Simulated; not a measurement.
# Ga: candidate structures, part 2 of 3

Aim: relax 2 candidate structures of Ga by the same steps and rank them by energy.

DFT PBEsol, scalar-relativistic, plane waves, PAW. The steps go on from the part before.

**6. Quick check of gap, pressure and forces (candidate B)**

Contents of input.yaml:

```yaml
crystal:
  lattice:
    - [0.0, 2.7980956521, 2.7980956521]
    - [2.7980956521, 0.0, 2.7980956521]
    - [2.7980956521, 2.7980956521, 0.0]
  atoms:
    - { symbol: Ga, position: [0.5, 0.5, 0.5] }
    - { symbol: Ga, position: [0.75, 0.75, 0.75] }
basis:
  ecutwfc: 420
kpoints:
  mp_grid: { grid: [6, 6, 6] }
hamiltonian:
  xc: pbesol
scf:
  occupations: { method: gaussian, width: 0.1 }
  lower_state_search: "off"
output:
  forces: true
  stress: true
  eigenvalues: true
```

Log, shortened:

```text
Warning: RAYON_NUM_THREADS=1 ignored (pool sized by the plan → 1); use --threads N
[...]
Pseudopotentials: kind: paw
Pseudopotential: Ga, paw, valence charge 13, recommended cutoff 420 eV (normal), Ga.paw
Functional definition: PBEsol
[...]
Crystal: 2 atoms, lattice volume = 43.814 Å³
Basis set: ecut = 420 eV, 869 PW (Γ), exchange–correlation on 54×54×54 points (8 copies of the dense FFT grid, shifted against one another)
[...]
  atom   2  Ga     0.00000000     0.00000000     0.00000000
[...]
--- Stress (GPa, compression-positive) ---
        4.255160      -0.000000       0.000000
       -0.000000       4.255160       0.000000
       -0.000000       0.000000       4.255160
  P = ⅓ Tr σ = 4.2552 GPa (42.552 kbar)
--- Band table (eV; the first three rows and the last of 16) ---
  k-point 0: bands = ["-7.8366", "-7.8366", "-7.8366", "-7.7834", "-7.7834", "-7.3638", "-7.3638", "-7.3638", "-7.2761", "-7.2761", "-3.0989", "10.1957", "10.1957", "10.1957", "11.9951", "12.2285", "12.2285"]
[...]
```

Run time: 1.8 s. Hardware: 1 thread of an Arm CPU, shared host; peak memory 0.34 GiB.

Read-out: pressure 4.3 GPa, largest force 0.00 eV/Å, gap on this mesh none (metal). With stress or forces this large, a rough relaxation on a coarse mesh goes ahead of the careful one.

**7. Rough relaxation on the coarse mesh (candidate B)**

Changes to input.yaml since step 6:

```diff
@@ -21 +21,6 @@
   eigenvalues: true
+relax:
+  adjacent_minimum: "off"
+  f_tol: 0.04
+  max_steps: 70
+  cell: { stress_tol: 0.4 }
```

Log:

```text
Warning: RAYON_NUM_THREADS=1 ignored (pool sized by the plan → 1); use --threads N
[... 6 set-up lines as earlier in the session ...]
Crystal: 2 atoms, lattice volume = 43.814 Å³
Basis set: ecut = 420 eV, 869 PW (Γ), exchange–correlation on 54×54×54 points (8 copies of the dense FFT grid, shifted against one another)
Bands: 17, of which v1, the nominal top of the filled ones, is band 13 counted from 1 (12 counted from 0)
Symmetry: 48 space group operations
Space group: Fd-3m (ITA 227), of the structure as read, at distance tolerance 3.5e-5 Å
k-points: 16 of 216
[... 7 set-up lines as earlier in the session ...]
SCF iter   1: F=—  HF=-7485.655697 eV  |F-HF|=—  |Δ(HF+E_count)|=         —  Δρ=1.48e-3  dr2=8.41e-4  ethr=1.77e-3  ⟨swp⟩=5.4  Hψ=1297  notcnv=0
preconditioner: auto → LDOS  [insulator: Δε(μ)=0.145 eV  Ē_g=17.104 eV  σ=0.100 eV  W_gap=0.67  n_scr=14 (ndim 8)  ℏωp=28.6 eV  f_vac=0.021  D(μ)=1.53/eV (n_scr^D=14)  ε∞_Penn≈3.8  β→1.0]
SCF iter   2: F=—  HF=-7485.656233 eV  |F-HF|=—  |Δ(HF+E_count)|=   5.36e-4  Δρ=6.86e-4  dr2=1.32e-4  ethr=3.24e-6  ⟨swp⟩=2.0  Hψ=604  notcnv=0
SCF iter   3: F=—  HF=-7485.656164 eV  |F-HF|=—  |Δ(HF+E_count)|=   6.91e-5  Δρ=6.67e-4  dr2=1.35e-4  ethr=5.07e-7  ⟨swp⟩=2.1  Hψ=481  notcnv=0
SCF iter   4: F=—  HF=-7485.656098 eV  |F-HF|=—  |Δ(HF+E_count)|=   6.62e-5  Δρ=1.55e-4  dr2=1.20e-5  ethr=5.07e-7  ⟨swp⟩=2.0  Hψ=456  notcnv=0
SCF iter   5: F=—  HF=-7485.656096 eV  |F-HF|=—  |Δ(HF+E_count)|=   2.11e-6  Δρ=3.76e-5  dr2=9.70e-7  ethr=4.62e-8  ⟨swp⟩=2.0  Hψ=469  notcnv=0
SCF iter   6: F=-7485.656095 eV  HF=-7485.656096 eV  |F-HF|=4.17e-8  |Δ(HF+E_count)|=   2.00e-7  Δρ=6.70e-6  dr2=2.66e-8  ethr=3.85e-10  ⟨swp⟩=3.9  Hψ=1210  notcnv=0
SCF 1 converged in 6 iterations: F = -7485.656095 eV  dr2 = 2.66e-8
relax step   1: F+E_penalty+E_count = -7485.65609550 eV  Δ(F+E_penalty+E_count) = +0.000e0 eV  max|allowed force component| = 2.313e-17 eV/Å  Δτ_max = 0.0000 Å  P = +4.255 GPa  Ω = 43.814 Å³  (6 SCF iters, dr2 threshold 1.00e-7 eV, accepted)
Crystal: 2 atoms, lattice volume = 45.827 Å³
Basis set: ecut = 420 eV, 893 PW (Γ), exchange–correlation on 54×54×54 points (8 copies of the dense FFT grid, shifted against one another)
[... 2 set-up lines as earlier in the session ...]
iter 1 solved again at ethr=3.61e-6 eV; its pass at ethr=3.10e-3 eV (dr2=9.39e-4 eV) is discarded
SCF iter   1: F=—  HF=-7485.692374 eV  |F-HF|=—  |Δ(HF+E_count)|=         —  Δρ=1.79e-3  dr2=1.01e-3  ethr=3.61e-6  ⟨swp⟩=2.1  Hψ=1715  notcnv=0
preconditioner: auto → LDOS  [metal: Δε(μ)=0.079 eV  Ē_g=16.951 eV  σ=0.100 eV  W_gap=0.42  n_scr=14 (ndim 8)  ℏωp=28.0 eV  f_vac=0.019  D(μ)=1.85/eV (n_scr^D=14)  β→1.0]
SCF iter   2: F=—  HF=-7485.692525 eV  |F-HF|=—  |Δ(HF+E_count)|=   1.51e-4  Δρ=1.32e-3  dr2=4.82e-4  ethr=3.61e-6  ⟨swp⟩=2.0  Hψ=477  notcnv=0
SCF iter   3: F=—  HF=-7485.692196 eV  |F-HF|=—  |Δ(HF+E_count)|=   3.29e-4  Δρ=3.89e-4  dr2=4.40e-5  ethr=1.85e-6  ⟨swp⟩=2.0  Hψ=477  notcnv=0
SCF iter   4: F=—  HF=-7485.692168 eV  |F-HF|=—  |Δ(HF+E_count)|=   2.81e-5  Δρ=8.70e-5  dr2=4.95e-6  ethr=1.69e-7  ⟨swp⟩=2.0  Hψ=440  notcnv=0
SCF iter   5: F=—  HF=-7485.692168 eV  |F-HF|=—  |Δ(HF+E_count)|=   6.91e-7  Δρ=1.53e-5  dr2=2.01e-7  ethr=1.90e-8  ⟨swp⟩=3.0  Hψ=476  notcnv=0
SCF iter   6: F=-7485.692168 eV  HF=-7485.692168 eV  |F-HF|=4.91e-11  |Δ(HF+E_count)|=   3.01e-8  Δρ=1.73e-6  dr2=9.78e-10  ethr=7.69e-10  ⟨swp⟩=5.4  Hψ=1267  notcnv=0
SCF 2 converged in 6 iterations: F = -7485.692168 eV  dr2 = 9.78e-10
relax step   2: F+E_penalty+E_count = -7485.69216828 eV  Δ(F+E_penalty+E_count) = -3.607e-2 eV  max|allowed force component| = 1.064e-16 eV/Å  Δτ_max = 0.0000 Å  P = +1.681 GPa  Ω = 45.827 Å³  energy of the carried Pulay correction = -3.886e-4 eV  (6 SCF iters, dr2 threshold 2.00e-7 eV, accepted)
Crystal: 2 atoms, lattice volume = 47.243 Å³
Basis set: ecut = 420 eV, 941 PW (Γ), exchange–correlation on 54×54×54 points (8 copies of the dense FFT grid, shifted against one another)
iter 1 solved again at ethr=1.53e-6 eV; its pass at ethr=3.10e-3 eV (dr2=3.97e-4 eV) is discarded
SCF iter   1: F=—  HF=-7485.700444 eV  |F-HF|=—  |Δ(HF+E_count)|=         —  Δρ=1.10e-3  dr2=4.24e-4  ethr=1.53e-6  ⟨swp⟩=2.0  Hψ=1834  notcnv=0
preconditioner: auto → LDOS  [metal: Δε(μ)=0.124 eV  Ē_g=16.819 eV  σ=0.100 eV  W_gap=0.50  n_scr=14 (ndim 8)  ℏωp=27.5 eV  f_vac=0.021  D(μ)=1.95/eV (n_scr^D=14)  β→1.0]
SCF iter   2: F=—  HF=-7485.700517 eV  |F-HF|=—  |Δ(HF+E_count)|=   7.30e-5  Δρ=8.55e-4  dr2=2.07e-4  ethr=1.53e-6  ⟨swp⟩=2.0  Hψ=477  notcnv=0
SCF iter   3: F=—  HF=-7485.700370 eV  |F-HF|=—  |Δ(HF+E_count)|=   1.47e-4  Δρ=2.29e-4  dr2=1.66e-5  ethr=7.95e-7  ⟨swp⟩=2.0  Hψ=477  notcnv=0
SCF iter   4: F=—  HF=-7485.700370 eV  |F-HF|=—  |Δ(HF+E_count)|=   1.68e-7  Δρ=5.16e-5  dr2=1.82e-6  ethr=6.39e-8  ⟨swp⟩=2.0  Hψ=432  notcnv=0
SCF iter   5: F=-7485.700371 eV  HF=-7485.700371 eV  |F-HF|=6.36e-9  |Δ(HF+E_count)|=   3.78e-7  Δρ=1.01e-5  dr2=9.84e-8  ethr=7.69e-10  ⟨swp⟩=3.0  Hψ=1223  notcnv=0
SCF 3 converged in 5 iterations: F = -7485.700371 eV  dr2 = 9.84e-8
relax step   3: F+E_penalty+E_count = -7485.70037063 eV  Δ(F+E_penalty+E_count) = -8.202e-3 eV  max|allowed force component| = 7.633e-17 eV/Å  Δτ_max = 0.0000 Å  P = +0.282 GPa  Ω = 47.243 Å³  energy of the carried Pulay correction = -6.518e-4 eV  (5 SCF iters, dr2 threshold 2.00e-7 eV, accepted)
Basis set: ecut = 420 eV, 941 PW (Γ), exchange–correlation on 60×60×60 points (8 copies of the dense FFT grid, shifted against one another)
[... 1 set-up line as earlier in the session ...]
iter 1 solved again at ethr=4.77e-7 eV; its pass at ethr=3.10e-3 eV (dr2=1.24e-4 eV) is discarded
SCF iter   1: F=—  HF=-7485.698873 eV  |F-HF|=—  |Δ(HF+E_count)|=         —  Δρ=9.24e-4  dr2=9.71e-6  ethr=4.77e-7  ⟨swp⟩=2.2  Hψ=1841  notcnv=0
preconditioner: auto → LDOS  [metal: Δε(μ)=0.124 eV  Ē_g=16.798 eV  σ=0.100 eV  W_gap=0.50  n_scr=14 (ndim 8)  ℏωp=27.5 eV  f_vac=0.019  D(μ)=1.95/eV (n_scr^D=14)  β→1.0]
SCF iter   2: F=—  HF=-7485.701037 eV  |F-HF|=—  |Δ(HF+E_count)|=   2.16e-3  Δρ=6.95e-5  dr2=1.28e-6  ethr=3.74e-8  ⟨swp⟩=2.0  Hψ=478  notcnv=0
SCF iter   3: F=—  HF=-7485.701036 eV  |F-HF|=—  |Δ(HF+E_count)|=   1.57e-6  Δρ=5.53e-5  dr2=1.06e-6  ethr=4.93e-9  ⟨swp⟩=2.0  Hψ=477  notcnv=0
SCF iter   4: F=—  HF=-7485.701035 eV  |F-HF|=—  |Δ(HF+E_count)|=   3.39e-7  Δρ=1.86e-5  dr2=1.89e-7  ethr=4.10e-9  ⟨swp⟩=2.0  Hψ=432  notcnv=0
SCF iter   5: F=—  HF=-7485.701035 eV  |F-HF|=—  |Δ(HF+E_count)|=   8.03e-8  Δρ=4.47e-6  dr2=1.11e-8  ethr=7.25e-10  ⟨swp⟩=2.0  Hψ=477  notcnv=0
SCF iter   6: F=-7485.701035 eV  HF=-7485.701035 eV  |F-HF|=1.36e-10  |Δ(HF+E_count)|=   2.99e-9  Δρ=4.93e-7  dr2=1.55e-10  ethr=4.92e-12  ⟨swp⟩=2.8  Hψ=1104  notcnv=0
SCF 4 converged in 6 iterations: F = -7485.701035 eV  dr2 = 1.55e-10
relax step   4: F+E_penalty+E_count = -7485.70103509 eV  Δ(F+E_penalty+E_count) = -6.645e-4 eV  max|allowed force component| = 6.708e-17 eV/Å  Δτ_max = 0.0000 Å  P = +0.282 GPa  Ω = 47.243 Å³  stress off target by 2.82e-1 GPa  SCF on the basis re-selected at this cell (its energy is not comparable with the rows above)  (6 SCF iters)
basis re-selected at this cell: Δ(F+E_penalty+E_count) = -6.645e-4 eV, ΔP = -0.000 GPa vs the last step (what re-selecting the basis moved, of the pressure what is left beyond the Pulay correction that the steps carried, after the strain that the cell walked since its last selection, with what the two solves' SCF thresholds leave and, on support functions, any second-order correction that the steps lacked; it is no measure of the basis error at this ecutwfc). The dense FFT grid was sized anew with the basis: this SCF ran on 30×30×30 points, the steps before it on 27×27×27, so part of this shift can come from that change (see relax.cell in the input reference). This SCF's stress stands 2.82e-1 GPa from its target on what of the cell is left free (relax.cell.stress_tol is 4.00e-1 GPa) and its largest allowed force component is 6.71e-17 eV/Å (relax.f_tol is 4.00e-2 eV/Å): within both
SCF converged after 6 iterations
Free energy (F): -7485.701035 eV
Harris-Foulkes:  -7485.701035 eV  (|F-HF|=1.36e-10)
Internal energy: -7485.691266 eV  (E = F + TS)
E sigma→0 (E₀):  -7485.696151 eV
Entropy (-TS):   -0.009769 eV (-4.884 meV/atom)
Fermi energy:    6.216680 eV
--- Per-component energies (eV) ---
  E_band       = -152.860782
  E_kinetic    = 230.090689
  E_local      = -4197.183138  (includes V_loc(G=0)·N_el)
  E_nonlocal   = 845.598770
  E_hartree    = 1947.017857
  E_xc         = -137.387227
  E_vxc        = -116.277499  (∫ρ·V_xc dr)
  E_paw        = -3891.167541  (= ΣΔE_a)
  E_vpaw       = -809.126018  (= ΣTr[D̂ρ^β])
  E_aug_tail   = -0.000224  (compensation charges beyond the density's cutoff)
  E_ewald      = -2284.386409
  E_core_change = 1.725956  (= ΣΔE_core)
  E_smearing   = -0.009769  (= −TS)
  E_closure    = 0.000000  (closes the sum)
  Σ components = -7485.701035   (vs F -7485.701035, Δ=0.00e0)
--- Forces (eV/Å), atoms counted from 1 ---
  atom   1  Ga    -0.00000000    -0.00000000     0.00000000
  atom   2  Ga     0.00000000     0.00000000    -0.00000000
  max |Σ_I F_I| component: 2.78e-17 eV/Å
--- Stress (GPa, compression-positive) ---
        0.281588      -0.000000      -0.000000
       -0.000000       0.281588       0.000000
        0.000000       0.000000       0.281588
  P = ⅓ Tr σ = 0.2816 GPa (2.816 kbar)
--- Band table (eV; the first three rows and the last of 16) ---
  k-point 0: bands = ["-8.5477", "-8.5477", "-8.5477", "-8.5006", "-8.5006", "-8.1430", "-8.1430", "-8.1430", "-8.0753", "-8.0753", "-3.4690", "9.1686", "9.1686", "9.1686", "10.3661", "11.2045", "11.2045"]
  k-point 1: bands = ["-8.5701", "-8.5701", "-8.5420", "-8.4658", "-8.4658", "-8.1584", "-8.1584", "-8.1552", "-8.0642", "-8.0642", "-3.1145", "6.2086", "8.5440", "8.5440", "10.2884", "11.9712", "11.9712"]
  k-point 2: bands = ["-8.5824", "-8.5824", "-8.5308", "-8.4356", "-8.4356", "-8.1805", "-8.1701", "-8.1701", "-8.0546", "-8.0546", "-2.1045", "3.1091", "7.8434", "7.8434", "9.6895", "12.3120", "12.3120"]
  k-point 15: bands = ["-8.6188", "-8.6188", "-8.4312", "-8.4312", "-8.2931", "-8.2931", "-8.2337", "-8.2337", "-8.0090", "-8.0090", "0.7496", "0.7496", "4.8473", "4.8473", "11.1773", "11.1773", "15.2263"]
--- Relaxed structure (3 steps of the walk, 3 accepted, 1 SCFs on fresh bases) ---
  F+E_penalty+E_count = -7485.70103509 eV   max|allowed force component| = 6.708e-17 eV/Å   (the final SCF, on the basis selected at the relaxed cell)
  cell:  # Å, volume = 47.2432 Å³
    - [-3.5030682726157114e-35, 2.869258222780459, 2.869258222780459]
    - [2.869258222780458, -1.1146126321959103e-34, 2.869258222780459]
    - [2.869258222780458, 2.869258222780459, 7.897826650988165e-34]
  atoms:
    - { symbol: Ga, position: [0.5, 0.49999999999999994, 0.5] }
    - { symbol: Ga, position: [0.75, 0.75, 0.75] }
```

Run time: 7.2 s. Hardware: 1 thread of an Arm CPU, shared host; peak memory 0.36 GiB.

Relaxation path:

```
step  E - E(step 1) (eV/cell)  largest force component (eV/Å)  pressure (GPa)  volume (Å³)
   1                   0.0000                          0.0000            4.26        43.81
   2                  -0.0361                          0.0000            1.68        45.83
   3                  -0.0443                          0.0000            0.28        47.24
   4                  -0.0449                          0.0000            0.28        47.24
```

Step 1 is the start. Step 4 repeats the geometry before it on a plane-wave basis chosen anew for that cell, so its energy need not be comparable with the rows above.

Lengths and angles in the start's conventional setting:

|  | before | after | change |
| --- | --- | --- | --- |
| a (Å) | 5.596 | 5.739 | +2.5 % |
| b (Å) | 5.596 | 5.739 | +2.5 % |
| c (Å) | 5.596 | 5.739 | +2.5 % |
| volume (Å³/atom) | 21.91 | 23.62 | +7.8 % |
| shortest distance (Å) | 2.423 | 2.485 | +2.5 % |
| space group (0.01 Å) | Fd-3m | Fd-3m | same |

Forces and stress were held to the start's 48 operations: a distortion of lower symmetry was not tested.

[end of part 2 of 3]
